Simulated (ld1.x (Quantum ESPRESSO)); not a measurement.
**Promethium: generating and testing a PAW potential**

Task: generate the file, and judge it by its errors in other configurations, its logarithmic derivatives, its ghosts and its cutoff.

Program: ld1.x (Quantum ESPRESSO) 7.5. Reference atom: PBEsol, scalar-relativistic, spherical and spin-unpolarised. All values are calculated.

**1. Settings**

Typed settings, in words:

```
element                 : promethium (Pm, Z = 61)
type                    : PAW
frozen core             : [Kr] 4d10
valence charge          : 15
reference configuration : 4f4 5s2 5p6 5d0 6s0 6p0 (charge +3)
partial waves           : 5s (bound): rcut 1.85, rcutus 2.00 bohr; 6s (bound, empty): rcut 1.85, rcutus 2.00 bohr; 5p (bound): rcut 2.05, rcutus 2.65 bohr; 6p (bound, empty): rcut 2.05, rcutus 2.65 bohr; 5d (bound, empty): rcut 2.40, rcutus 2.85 bohr; 5d channel at -1.5 Ry: rcut 2.40, rcutus 2.85 bohr; 4f (bound): rcut 1.00, rcutus 1.20 bohr; 4f channel at -1.7 Ry: rcut 1.00, rcutus 1.20 bohr
local potential         : all-electron potential smoothed inside 1.55 bohr (lloc = -1)
core correction         : a·sin(br)/r model core, default radius (core density twice the valence density)
augmentation charge     : PSQ, inside the norm-conserving radii
```

The nodes and maxima of the atom's own shells, from an earlier all-electron run, set the scale for the radii.

All-electron outer shells of the reference configuration (PBEsol, scalar-relativistic, ld1.x):

```json
{"shell": "4p", "level (eV)": "-267.55", "outermost node (bohr)": "0.31", "outermost maximum (bohr)": "0.58"}
{"shell": "4d", "level (eV)": "-153.50", "outermost node (bohr)": "0.29", "outermost maximum (bohr)": "0.60"}
{"shell": "5s", "level (eV)": "-69.32", "outermost node (bohr)": "0.70", "outermost maximum (bohr)": "1.27"}
{"shell": "5p", "level (eV)": "-49.07", "outermost node (bohr)": "0.75", "outermost maximum (bohr)": "1.44"}
{"shell": "4f", "level (eV)": "-31.70", "outermost node (bohr)": "–", "outermost maximum (bohr)": "0.62"}
{"shell": "5d", "level (eV)": "-24.25", "outermost node (bohr)": "0.85", "outermost maximum (bohr)": "1.89"}
{"shell": "6s", "level (eV)": "-21.47", "outermost node (bohr)": "1.65", "outermost maximum (bohr)": "3.01"}
{"shell": "6p", "level (eV)": "-16.49", "outermost node (bohr)": "1.91", "outermost maximum (bohr)": "3.54"}
```

**2. The generation run**

File Pm.in:

```
 &input
   title='Pm', zed=61., rel=1, dft='PBESOL', iswitch=3,
   config='[Xe] 4f4 5d0 6s0 6p0',
   nld=4, rlderiv=3.10, eminld=-7.0, emaxld=5.0, deld=0.02
 /
 &inputp
   pseudotype=3, lpaw=.true., tm=.true., lloc=-1, rcloc=1.55,
   nlcc=.true.,
   which_augfun='PSQ', rmatch_augfun_nc=.true.,
   file_pseudopw='Pm.UPF', file_wfcaegen='ae.wfc', file_wfcncgen='nc.wfc', file_beta='beta', file_chi='chi', file_wfcusgen='us.wfc'
 /
8
5S  1  0   2.00   0.00  1.85  2.00  0.0
6S  2  0   0.00   0.00  1.85  2.00  0.0
5P  2  1   6.00   0.00  2.05  2.65  0.0
6P  3  1   0.00   0.00  2.05  2.65  0.0
5D  3  2   0.00   0.00  2.40  2.85  0.0
5D  3  2   0.00  -1.50  2.40  2.85  0.0
4F  4  3   4.00   0.00  1.00  1.20  0.0
4F  4  3   0.00  -1.70  1.00  1.20  0.0
 &test
   configts(1)='4f4 5s2 5p6 5d0 6s0 6p0'
 /
```

Launch:

```
$ ld1.x < Pm.in > Pm.out
```

What the program wrote to Pm.out (without the banner and most projector matrices):

```text
     Program LD1 v.7.5
     --------------------------- All-electron run ----------------------------

     Pm
     scalar relativistic calculation

     atomic number is 61.00
     dft =PBESOL   lsd =0 sic =0 latt =0  beta=0.20 tr2=1.0E-14
     Exchange-correlation= PBESOL
                           (   1   4  10   8   0   0   0)
     mesh =1259 r(mesh) = 100.89962 a.u. xmin = -7.00 dx = 0.01250
     1 Ry =  13.60569312 eV, c = 137.03599908

     n l     nl                  e(Ry)          e(Ha)          e(eV)
     1 0     1S 1( 2.00)     -3310.0414     -1655.0207    -45035.4078
     2 0     2S 1( 2.00)      -540.1104      -270.0552     -7348.5762
     2 1     2P 1( 6.00)      -482.6220      -241.3110     -6566.4062
     3 0     3S 1( 2.00)      -119.6019       -59.8009     -1627.2662
     3 1     3P 1( 6.00)      -101.5542       -50.7771     -1381.7158
     4 0     4S 1( 2.00)       -25.5986       -12.7993      -348.2860
     4 1     4P 1( 6.00)       -19.6647        -9.8324      -267.5522
     3 2     3D 1(10.00)       -76.8063       -38.4031     -1045.0026
     5 0     5S 1( 2.00)        -5.0951        -2.5475       -69.3219
     5 1     5P 1( 6.00)        -3.6065        -1.8032       -49.0687
     4 2     4D 1(10.00)       -11.2824        -5.6412      -153.5044
     4 3     4F 1( 4.00)        -2.3302        -1.1651       -31.7035
     5 2     5D 1( 0.00)        -1.7827        -0.8914       -24.2555
     6 0     6S 1( 0.00)        -1.5777        -0.7888       -21.4654
     6 1     6P 1( 0.00)        -1.2122        -0.6061       -16.4933

     final scf error:  3.5E-15 reached in  24 iterations

     Etot =  -20031.005277 Ry,  -10015.502639 Ha, -272535.710750 eV

     Ekin =   21365.388461 Ry,   10682.694230 Ha,  290690.918852 eV
     Encl =  -48585.037820 Ry,  -24292.518910 Ha, -661033.114944 eV
     Eh   =    7636.760926 Ry,    3818.380463 Ha,  103903.425615 eV
     Exc  =    -448.116845 Ry,    -224.058422 Ha,   -6096.940273 eV

     normalization and overlap integrals

     s(1S/1S) =  1.000000  <r> =   0.0232  <r2> =    0.0007  r(max) =   0.0148
     s(2S/2S) =  1.000000  <r> =   0.0990  <r2> =    0.0116  r(max) =   0.0843
     s(2P/2P) =  1.000000  <r> =   0.0871  <r2> =    0.0093  r(max) =   0.0673
     s(3S/3S) =  1.000000  <r> =   0.2607  <r2> =    0.0776  r(max) =   0.2379
     s(3P/3P) =  1.000000  <r> =   0.2589  <r2> =    0.0777  r(max) =   0.2350
     s(4S/4S) =  1.000000  <r> =   0.5922  <r2> =    0.3956  r(max) =   0.5497
     s(4P/4P) =  1.000000  <r> =   0.6266  <r2> =    0.4464  r(max) =   0.5779
     s(3D/3D) =  1.000000  <r> =   0.2363  <r2> =    0.0657  r(max) =   0.1924
     s(5S/5S) =  1.000000  <r> =   1.4047  <r2> =    2.2124  r(max) =   1.2701
     s(5P/5P) =  1.000000  <r> =   1.6114  <r2> =    2.9270  r(max) =   1.4393
     s(4D/4D) =  1.000000  <r> =   0.6850  <r2> =    0.5442  r(max) =   0.6000
     s(4F/4F) =  1.000000  <r> =   0.9367  <r2> =    1.1278  r(max) =   0.6229
     s(5D/5D) =  1.000000  <r> =   2.2271  <r2> =    5.6728  r(max) =   1.8948
     s(6S/6S) =  1.000000  <r> =   3.2290  <r2> =   11.5973  r(max) =   3.0091
     s(6P/6P) =  1.000000  <r> =   3.7888  <r2> =   15.9929  r(max) =   3.5400

     ------------------------ End of All-electron run ------------------------

     --------------------- Generating PAW atomic setup --------------------

      Generating local potential from pseudized AE potential:
      Matching radius rcloc =   1.5500

      Local pseudo, rcloc= 1.551 Estimated cut-off energy=     9.82 Ry

      Computing core charge for nlcc:

       r > 0.95 : true rho core
       r < 0.95 : rho core = a sin(br)/r    a=  25.69  b=   2.82

      Integrated core pseudo-charge :  11.23
      Wfc-us  5S rcutus= 1.992  Estimated cut-off energy=    13.49 Ry
      Wfc-us  6S rcutus= 1.992  Estimated cut-off energy=    26.37 Ry
      Wfc-us  5P rcutus= 2.622  Estimated cut-off energy=    12.62 Ry
      Wfc-us  6P rcutus= 2.622  Estimated cut-off energy=    23.70 Ry
      Wfc-us  5D rcutus= 2.827  Estimated cut-off energy=    14.73 Ry
      Wfc-us  5D rcutus= 2.827  Estimated cut-off energy=    16.21 Ry
      Wfc-us  4F rcutus= 1.208  Estimated cut-off energy=   107.95 Ry
      Wfc-us  4F rcutus= 1.208  Estimated cut-off energy=   112.67 Ry

     Required augmentation: PSQ   radius:    2.850000

     Q pseudized with Bessel functions
     Expected ecutrho=     583.0879 due to l1=  3   l2=  3

     Estimated PAW energy = -558.656402 Ryd

     The PAW screened D coefficients
    15.26339     7.06679     0.00000     0.00000     0.00000     0.00000
     0.00000     0.00000
     7.06679     3.36015     0.00000     0.00000     0.00000     0.00000
     0.00000     0.00000
     0.00000     0.00000     1.28488     3.29207     0.00000     0.00000
     0.00000     0.00000
     0.00000     0.00000     3.29207     3.60131     0.00000     0.00000
     0.00000     0.00000
     0.00000     0.00000     0.00000     0.00000     0.20193     0.12995
     0.00000     0.00000
     0.00000     0.00000     0.00000     0.00000     0.12995     0.08488
     0.00000     0.00000
     0.00000     0.00000     0.00000     0.00000     0.00000     0.00000
    -4.77371    -2.70391
     0.00000     0.00000     0.00000     0.00000     0.00000     0.00000
    -2.70391    -1.52739

     The PAW descreened D coefficients (US)
     1.06629     0.04959     0.00000     0.00000     0.00000     0.00000
     0.00000     0.00000
     0.04959     0.13821     0.00000     0.00000     0.00000     0.00000
     0.00000     0.00000
     0.00000     0.00000     1.13418    -0.11889     0.00000     0.00000
     0.00000     0.00000
     0.00000     0.00000    -0.11889    -3.58107     0.00000     0.00000
     0.00000     0.00000
     0.00000     0.00000     0.00000     0.00000     1.25116     0.81004
     0.00000     0.00000
     0.00000     0.00000     0.00000     0.00000     0.81004     0.71684
     0.00000     0.00000
     0.00000     0.00000     0.00000     0.00000     0.00000     0.00000
     3.07873     2.09068
     0.00000     0.00000     0.00000     0.00000     0.00000     0.00000
     2.09068     1.39300

     ------------------- End of pseudopotential generation -------------------

     [... the all-electron block is printed once more ...]


     Computing logarithmic derivative in   3.10463
     Computing logarithmic derivative in   3.10463
     Computing the partial wave expansion
     R is outside the sphere for l=    0 j= 0.00
     R is outside the sphere for l=    0 j= 0.00
     R is outside the sphere for l=    1 j= 0.00
     R is outside the sphere for l=    1 j= 0.00
     R is outside the sphere for l=    2 j= 0.00
     R is outside the sphere for l=    2 j= 0.00
     R is outside the sphere for l=    3 j= 0.00
     R is outside the sphere for l=    3 j= 0.00

     ---------------------- Testing the pseudopotential ----------------------

     Pm
     scalar relativistic calculation

     atomic number is 61.00   valence charge is 15.00
     dft = SLA  PW   PSX  PSC   lsd =0 sic =0 latt =0  beta=0.20 tr2=1.0E-14
     mesh =1259 r(mesh) = 100.89962 xmin = -7.00 dx = 0.01250

     n l     nl             e AE (Ry)        e PS (Ry)    De AE-PS (Ry)
     4 3     4F   1( 4.00)       -2.33017       -2.33017        0.00000
     1 0     5S   1( 2.00)       -5.09507       -5.09507       -0.00000
     2 1     5P   1( 6.00)       -3.60648       -3.60648       -0.00000
     3 2     5D   1( 0.00)       -1.78275       -1.78275        0.00000
     2 0     6S   1( 0.00)       -1.57768       -1.57767       -0.00000
     3 1     6P   1( 0.00)       -1.21223       -1.21223       -0.00000

     eps = 2.7E-15  iter =  5

     Etot =  -20031.005277 Ry,  -10015.502639 Ha, -272535.710750 eV
     Etotps =  -558.656405 Ry,    -279.328203 Ha,   -7600.907610 eV

     Ekin =     257.239109 Ry,     128.619554 Ha,    3499.916376 eV
     Encl =    -464.014571 Ry,    -232.007285 Ha,   -6313.239854 eV
     Ehrt =      96.235899 Ry,      48.117950 Ha,    1309.356111 eV
     Ecxc =    -448.116843 Ry,    -224.058421 Ha,   -6096.940243 eV
     (Ecc =     -23.586288 Ry,     -11.793144 Ha,    -320.907793 eV)

     ---------------------- End of pseudopotential test ----------------------
```

It took 1.5 s on 1 thread of Neoverse-V1, shared host. (Generation and the later configuration tests together.)

All-electron and pseudo partial waves u(r) = r·R(r), from the program's wave files:

| r (bohr) | 5d AE | 5d PS | 4f AE | 4f PS |
| --- | --- | --- | --- | --- |
| 0.143 | 0.2227 | 0.0012 | 0.1484 | 0.0039 |
| 0.285 | -0.0225 | 0.0095 | 0.5740 | 0.0528 |
| 0.428 | -0.2989 | 0.0309 | 0.8983 | 0.2095 |
| 0.570 | -0.3288 | 0.0693 | 1.0249 | 0.4646 |
| 0.713 | -0.1885 | 0.1265 | 1.0174 | 0.7192 |
| 0.855 | 0.0141 | 0.2004 | 0.9444 | 0.8527 |
| 0.998 | 0.2180 | 0.2879 | 0.8464 | 0.8379 |
| 1.140 | 0.3924 | 0.3819 | 0.7456 | 0.7459 |
| 1.283 | 0.5305 | 0.4764 | 0.6495 | 0.6495 |
| 1.425 | 0.6300 | 0.5626 | 0.5625 | 0.5625 |
| 1.568 | 0.6961 | 0.6353 | 0.4845 | 0.4845 |
| 1.710 | 0.7332 | 0.6884 | 0.4164 | 0.4164 |
| 1.853 | 0.7471 | 0.7203 | 0.3565 | 0.3565 |
| 1.995 | 0.7425 | 0.7305 | 0.3049 | 0.3049 |
| 2.138 | 0.7239 | 0.7213 | 0.2599 | 0.2599 |
| 2.280 | 0.6952 | 0.6967 | 0.2215 | 0.2215 |
| 2.423 | 0.6594 | 0.6614 | 0.1882 | 0.1882 |
| 2.565 | 0.6194 | 0.6204 | 0.1599 | 0.1599 |
| 2.708 | 0.5769 | 0.5770 | 0.1356 | 0.1356 |
| 2.850 | 0.5339 | 0.5339 | 0.1150 | 0.1150 |
| 2.992 | 0.4912 | 0.4912 | 0.0975 | 0.0975 |
| 3.135 | 0.4493 | 0.4493 | 0.0825 | 0.0825 |
| 3.278 | 0.4089 | 0.4089 | 0.0697 | 0.0697 |
| 3.420 | 0.3708 | 0.3708 | 0.0590 | 0.0590 |
| 3.563 | 0.3345 | 0.3345 | 0.0498 | 0.0498 |
| 3.705 | 0.3009 | 0.3009 | 0.0420 | 0.0420 |

**3. Transferability test**

File Pm.test.in:

```
 &input
   title='Pm', zed=61., rel=1, dft='PBESOL', iswitch=2,
   config='[Xe] 4f4 5d0 6s0 6p0'
 /
 &test
   file_pseudo='Pm.UPF', nconf=8,
   configts(1)='4f4 5s2 5p6 5d0 6s0 6p0',
   configts(2)='4f5 5s2 5p6 5d0 6s2 6p0',
   configts(3)='4f5 5s2 5p6 5d0 6s1 6p0',
   configts(4)='4f5 5s2 5p6 5d0 6s0 6p0',
   configts(5)='4f5 5s2 5p6 5d0 6s1 6p1',
   configts(6)='4f4 5s2 5p6 5d1 6s2 6p0',
   configts(7)='4f5 5s2 5p6 5d0 6s0 6p2',
   configts(8)='4f5 5s2 5p6 5d0 6s0 6p1'
 /
```

Launch:

```
$ ld1.x < Pm.test.in > Pm.test.out
```

Pm.test.out, the pseudopotential blocks:

```text
     ---------------------- Testing the pseudopotential ----------------------

     Pm
     scalar relativistic calculation

     atomic number is 61.00   valence charge is 15.00
     dft =SLA  PW   PSX  PSC   lsd =0 sic =0 latt =0  beta=0.20 tr2=1.0E-14
     mesh =1259 r(mesh) = 100.89962 xmin = -7.00 dx = 0.01250

     n l     nl             e AE (Ry)        e PS (Ry)    De AE-PS (Ry)
     4 3     4F   1( 4.00)       -2.33017       -2.33017        0.00000
     1 0     5S   1( 2.00)       -5.09507       -5.09507       -0.00000
     2 1     5P   1( 6.00)       -3.60648       -3.60648       -0.00000
     3 2     5D   1( 0.00)       -1.78275       -1.78275        0.00000
     2 0     6S   1( 0.00)       -1.57768       -1.57767       -0.00000
     3 1     6P   1( 0.00)       -1.21223       -1.21223       -0.00000

     eps = 9.9E-15  iter = 14

     Etot =  -20031.005277 Ry,  -10015.502639 Ha, -272535.710750 eV
     Etotps =  -558.656404 Ry,    -279.328202 Ha,   -7600.907597 eV

     Ekin =     257.239111 Ry,     128.619555 Ha,    3499.916403 eV
     Encl =    -464.014572 Ry,    -232.007286 Ha,   -6313.239868 eV
     Ehrt =      96.235899 Ry,      48.117950 Ha,    1309.356111 eV
     Ecxc =    -448.116843 Ry,    -224.058421 Ha,   -6096.940243 eV
     (Ecc =     -23.586288 Ry,     -11.793144 Ha,    -320.907793 eV)

     ---------------------- End of pseudopotential test ----------------------
```

7 tests gave no usable energy difference (4f5 5s2 5p6 5d0 6s2 6p0; 4f5 5s2 5p6 5d0 6s1 6p0; 4f5 5s2 5p6 5d0 6s0 6p0; 4f5 5s2 5p6 5d0 6s1 6p1; others); the test run stopped with "negative rho".

**4. Scattering by logarithmic derivatives**

Taken from the files of the generation run. The phase is arctan(r·u′/u) with u = r·R, unwrapped, with energies in Ry. A pole is an energy at which the radial function vanishes at the test radius. The pseudo phase is shifted by a multiple of π to meet the all-electron one at the reference energy. Levels narrower than the energy grid can be missing from the poles. Left out: p, where the overlap operator is not positive , so their phases aren't trusted. The last column is the largest difference on the grid between −1 and +1 Ry.

| channel | radius (bohr) | reference (Ry) | poles AE | poles PS | window around the reference with phases within 0.05 rad (Ry) | largest difference near zero (rad) |
| --- | --- | --- | --- | --- | --- | --- |
| s | 3.10 | -1.58 | -5.06, 0.45 | -5.06, 0.02, 0.60 | below 0.0 | 3.129 |
| d | 3.10 | -1.78 | -1.31, 3.72 | -1.31, 2.87 | below 0.5 | 0.203 |
| f | 3.10 | -2.33 | -2.31, 1.27 | -2.31, 1.27 | the whole range | 0.001 |

Phases (rad) along the scan:

| E (Ry) | s AE | s PS | f AE | f PS |
| --- | --- | --- | --- | --- |
| -7.00 | 1.418 | 1.418 | 1.440 | 1.440 |
| -6.48 | 1.407 | 1.407 | 1.434 | 1.434 |
| -5.96 | 1.391 | 1.391 | 1.427 | 1.427 |
| -5.44 | 1.352 | 1.352 | 1.419 | 1.419 |
| -4.92 | -1.702 | -1.702 | 1.409 | 1.409 |
| -4.40 | -1.767 | -1.767 | 1.397 | 1.397 |
| -3.88 | -1.804 | -1.804 | 1.382 | 1.382 |
| -3.36 | -1.853 | -1.853 | 1.361 | 1.361 |
| -2.84 | -1.933 | -1.933 | 1.328 | 1.328 |
| -2.32 | -2.106 | -2.107 | -1.494 | -1.494 |
| -1.80 | -2.700 | -2.701 | -1.869 | -1.869 |
| -1.28 | -4.028 | -4.028 | -1.982 | -1.982 |
| -0.76 | -4.468 | -4.471 | -2.270 | -2.270 |
| -0.24 | -4.616 | -4.626 | -3.474 | -3.474 |
| 0.28 | -4.693 | -7.803 | -4.388 | -4.389 |
| 0.80 | -4.747 | -7.876 | -4.615 | -4.616 |
| 1.32 | -4.794 | -7.924 | -4.721 | -4.721 |
| 1.84 | -4.845 | -7.972 | -4.800 | -4.800 |
| 2.36 | -4.915 | -8.033 | -4.887 | -4.887 |
| 2.88 | -5.040 | -8.133 | -5.042 | -5.041 |
| 3.40 | -5.389 | -8.372 | -5.595 | -5.585 |
| 3.92 | -6.694 | -9.338 | -7.181 | -7.169 |
| 4.44 | -7.438 | -10.461 | -7.591 | -7.586 |
| 4.96 | -7.632 | -10.735 | -7.715 | -7.712 |

**5. Plane-wave convergence, by spherical Bessel functions**

This step uses the generator's waves and projectors in a separate script. Basis: spherical Bessel functions vanishing at 20 bohr, q² up to the cutoff; potential fixed at the reference.

No cutoffs are read. The overlap operator is not positive in p (lowest eigenvalue -0.144), so the test is not defined there. The ghost test is not conclusive.

**6. What came out**

```
                                                quantity                        value
                                                 cutoffs               not determined
                                            bound ghosts               not determined
                                     configuration tests  no usable energy difference
largest phase difference near zero energy, channels read                    3.129 rad
         lowest eigenvalue of the overlap (Bessel basis)                   -0.144 (p)
               density cutoff estimated by the generator                       583 Ry
```

**Reading.** The overlap operator is not positive definite in p, so a plane-wave run would break down once the basis is large enough. The test run broke off, so later configurations gave nothing; no test gave an energy difference. No cutoffs are read. Ghosts could not be judged. Near zero energy the largest phase difference among the channels read is 3.13 rad, in the s channel. A step near π is an extra or missing state, not a misfit of shape. The pseudo curves have a pole with no partner nearby in the atom's: s at 0.02 Ry. At positive energy that is a spurious or a displaced resonance. These are tests on the free atom; a crystal test is still owed.
